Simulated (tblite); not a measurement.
# C2H3FNSi (SMILES [C]#C[SiH](N)F): IPEA1-xTB

What is the vertical ionisation energy of C2H3FNSi at IPEA1-xTB? 

The calculation is run with tblite 0.8.0.

31 further runs of the same task are left out: 31 set aside as unsound or not needed.

### 1 The system as given

C2H3FNSi: 8 atoms, total charge 0, spin state doublet. SMILES: `[C]#C[SiH](N)F`. The coordinates come from a GFN2-xTB relaxation. This is one conformer, not always the lowest.

Bond lengths: C1–C2 1.200 Å, C2–Si3 1.867 Å, Si3–N4 1.711 Å, Si3–F5 1.606 Å, Si3–H6 1.451 Å, N4–H7 1.005 Å, N4–H8 1.007 Å. Angles: C1–C2–Si3 178.4°, C2–Si3–N4 113.7°, C2–Si3–F5 107.7°, N4–Si3–F5 104.0°, C2–Si3–H6 110.7°, N4–Si3–H6 112.0°, F5–Si3–H6 108.3°, Si3–N4–H7 121.1°, Si3–N4–H8 120.2°, H7–N4–H8 111.3°.

### 2 Energy and gradient at IPEA1-xTB

input.xyz reads:

```xyz
8

C      2.340800    -0.981020     1.362670
C      1.398940    -0.374320     0.932710
Si    -0.050420     0.557580     0.213910
N     -1.057870    -0.400220    -0.783160
F      0.532940     1.675210    -0.781600
H     -0.798940     1.226900     1.260770
H     -1.489450    -1.237850    -0.434040
H     -0.876000    -0.466290    -1.771250
```

calc.py reads:

```python
# IPEA1-xTB energy and gradient with ASE
import json
import numpy as np
from ase.io import read
from tblite.ase import TBLite
from ase.units import kcal, mol as mol_
from ase.units import Debye

mol = read("input.xyz")
start = mol.get_positions()

mol.calc = TBLite(
    method="IPEA1-xTB",
    charge=0,
    multiplicity=2,
    accuracy=0.1,
    spin_polarization=1.0,
)
print(f"Energy: {mol.get_potential_energy() / (kcal / mol_):.6f} kcal/mol")
print(f"Dipole: {np.linalg.norm(mol.get_dipole_moment()) / Debye:.4f} D")
print("Charges:", np.round(mol.get_charges(), 4))
print("Forces (eV/angstrom):")
for a, F in zip(mol, mol.get_forces()):
    print(f"{a.symbol:<2} {F[0]:11.6f} {F[1]:11.6f} {F[2]:11.6f}")
json.dump(dict(energy=mol.get_potential_energy(), forces=mol.get_forces().tolist(), dipole=mol.get_dipole_moment().tolist(), charges=mol.get_charges().tolist(),
               symbols=mol.get_chemical_symbols(), start=start.tolist(), final=mol.positions.tolist()), open("results.json", "w"))
```

Command:

```console
$ python calc.py
```

Standard output:

```text
------------------------------------------------------------
  cycle        total energy    energy error   density error
------------------------------------------------------------
      1     -17.26843305084  -1.7525935E+01   4.3976519E-01
      2     -17.43525105044  -1.6681800E-01   2.3928776E-01
      3     -17.41740817224   1.7842878E-02   1.5952119E-01
      4     -17.48111067987  -6.3702508E-02   5.1902766E-02
      5     -17.49918841780  -1.8077738E-02   2.6769849E-02
      6     -17.50250993901  -3.3215212E-03   9.4459641E-03
      7     -17.50266624859  -1.5630958E-04   6.4790337E-03
      8     -17.50271502597  -4.8777383E-05   2.6704648E-03
      9     -17.50272194132  -6.9153474E-06   8.2231052E-04
     10     -17.50272261176  -6.7043914E-07   2.8933106E-04
     11     -17.50272274473  -1.3297382E-07   5.0676693E-05
     12     -17.50272274862  -3.8902961E-09   1.7366590E-05
     13     -17.50272274926  -6.3369754E-10   8.0856482E-06
     14     -17.50272274968  -4.2300741E-10   2.5534309E-06
     15     -17.50272274972  -3.6745718E-11   4.6099483E-07
------------------------------------------------------------

 total:                                   0.028 sec
Energy: -10983.124344 kcal/mol
Dipole: 3.2234 D
Charges: [-0.0457 -0.064   0.3107 -0.3269 -0.1911 -0.0378  0.1748  0.1801]
Forces (eV/angstrom):
C     0.445679   -0.263605    0.233308
C    -1.049218    0.652975   -0.483809
Si    0.220481    0.724802    0.003520
N     1.178293    0.554835    0.986695
F    -0.265231   -0.584366    0.588702
H     0.424259   -0.422889   -0.551238
H    -0.600509   -0.509113   -0.199207
H    -0.353753   -0.152639   -0.577970
```

Wall time 1.6 s (1 thread of Intel Xeon at 2.50GHz (Skylake/Cascade Lake), shared host); peak memory 0.09 GiB.

### 3 The singlet cation at the same level

job.py reads:

```python
import json
import numpy as np
from tblite.interface import Calculator

symbols = ["C", "C", "Si", "N", "F", "H", "H", "H"]
numbers = np.array([6, 6, 14, 7, 9, 1, 1, 1])
positions = np.array([  # bohr
    [4.423471, -1.853859, 2.575073],
    [2.643613, -0.707362, 1.762566],
    [-0.095280, 1.053673, 0.404231],
    [-1.999085, -0.756306, -1.479958],
    [1.007111, 3.165688, -1.477010],
    [-1.509778, 2.318505, 2.382510],
    [-2.814653, -2.339197, -0.820217],
    [-1.655400, -0.881160, -3.347177],
])

calculator = Calculator("IPEA1-xTB", numbers, positions, charge=1, uhf=0)
calculator.set("accuracy", 0.1)
calculator.add("spin-polarization", 1.0)
sp = calculator.singlepoint()

print(f"Energy: {sp.get('energy') * 2625.4996:.8f} kJ/mol")
eps = np.atleast_2d(sp.get("orbital-energies")) * 27.211386
occ = np.atleast_2d(sp.get("orbital-occupations"))
filled = occ.sum(axis=0) if eps.shape[0] == 1 else occ[0]
homo = np.nonzero(filled > 0.5)[0].max()
print("  MO   occupation   energy/eV")
for i in range(max(0, homo - 4), min(eps.shape[1], homo + 5)):
    print(f"{i + 1:4d} {filled[i]:10.4f} {eps[0, i]:12.4f}")
mu = sp.get("dipole") * 2.541746
print(f"|mu|: {np.linalg.norm(mu):.4f} D, components " + " ".join(f"{c:.4f}" for c in mu))
q = sp.get("charges")
g = sp.get("gradient")
print("atom     charge      dE/dx        dE/dy        dE/dz   (Eh/bohr)")
for i, s in enumerate(symbols):
    print(f"{s:<2}{i + 1:<3} {q[i]:9.4f} {g[i, 0]:12.7f} {g[i, 1]:12.7f} {g[i, 2]:12.7f}")
print(f"gradient norm {np.linalg.norm(g):.6f} Eh/bohr")
out = {k: np.asarray(sp.get(k)).tolist() for k in ("energy", "gradient", "charges", "dipole", "orbital-energies", "orbital-occupations")}
out.update(symbols=symbols, positions=(positions * 0.529177210903).tolist())
json.dump(out, open("results.json", "w"))
```

Command:

```console
$ python job.py
```

Standard output:

```text
------------------------------------------------------------
  cycle        total energy    energy error   density error
------------------------------------------------------------
      1     -16.48464752602  -1.6742150E+01   4.4548083E-01
      2     -15.79256178556   6.9208574E-01   4.1876991E-01
      3     -15.78805259702   4.5091885E-03   3.6168505E-01
      4     -16.56040889413  -7.7235630E-01   2.2575124E-01
      5     -16.86754512453  -3.0713623E-01   1.0567487E-01
      6     -16.98341907449  -1.1587395E-01   3.8492489E-02
      7     -16.96070093183   2.2718143E-02   4.7144554E-02
      8     -16.96735238096  -6.6514491E-03   4.6982331E-02
      9     -16.98487264044  -1.7520259E-02   2.6529863E-02
     10     -16.99162946662  -6.7568262E-03   8.7322155E-03
     11     -16.99237641676  -7.4695014E-04   2.1266679E-03
     12     -16.99242851833  -5.2101565E-05   2.0707695E-04
     13     -16.99242874554  -2.2721168E-07   1.1920222E-04
     14     -16.99242890838  -1.6284271E-07   3.9220163E-05
     15     -16.99242891737  -8.9877972E-09   1.6280617E-05
     16     -16.99242892036  -2.9868659E-09   2.2940059E-06
     17     -16.99242892041  -5.0079052E-11   3.3868534E-07
------------------------------------------------------------

 total:                                   0.032 sec
Energy: -44613.61533355 kJ/mol
  MO   occupation   energy/eV
   9     1.0000     -19.2686
  10     1.0000     -18.5309
  11     1.0000     -18.3757
  12     1.0000     -18.1066
  13     1.0000     -17.3483
  14     0.0000     -16.6663
  15     0.0000     -11.2174
  16     0.0000     -11.0405
  17     0.0000      -9.7486
|mu|: 3.1237 D, components -0.0006 -2.4259 1.9680
atom     charge      dE/dx        dE/dy        dE/dz   (Eh/bohr)
C 1      0.1505    0.0253743   -0.0206030    0.0122555
C 2      0.0778   -0.0222289    0.0259150   -0.0121678
Si3      0.5135    0.0092341   -0.0430465    0.0246854
N 4     -0.2321   -0.0338676   -0.0064352   -0.0291814
F 5     -0.1128    0.0060268    0.0202676   -0.0213061
H 6      0.1127   -0.0080471    0.0092291    0.0064190
H 7      0.2428    0.0146782    0.0122434    0.0039611
H 8      0.2475    0.0088303    0.0024297    0.0153343
gradient norm 0.094404 Eh/bohr
```

It took 0.35 s on 1 thread of Intel Xeon at 2.50GHz (Skylake/Cascade Lake), shared host.

### 4 What came out

Level: IPEA1-xTB.

| quantity | value |
| --- | --- |
| doublet C2H3FNSi: total energy | -17.50272 Eh |
| doublet C2H3FNSi: dipole moment | 3.22 D |
| doublet C2H3FNSi: largest force on an atom | 1.634 eV/Å |
| singlet cation: total energy | -16.99243 Eh |
| singlet cation: HOMO energy | -17.35 eV |
| singlet cation: LUMO energy | -16.67 eV |
| singlet cation: HOMO–LUMO gap | 0.68 eV |
| singlet cation: largest force on an atom | 2.595 eV/Å |
| vertical ionisation energy (to the singlet cation) | 13.886 eV |

**Reading.** The vertical ionisation energy comes to 13.89 eV (1340 kJ/mol). The largest force (doublet C2H3FNSi) is 1.63 eV/Å: the shape isn't a stationary point for this species at this level. Only the singlet of the ionised species was computed; a triplet could lie lower. No empirical shift is applied, and without it xTB methods put this difference several eV too high. Mulliken charges (singlet cation) run from -0.23 on N4 to +0.51 on Si3.
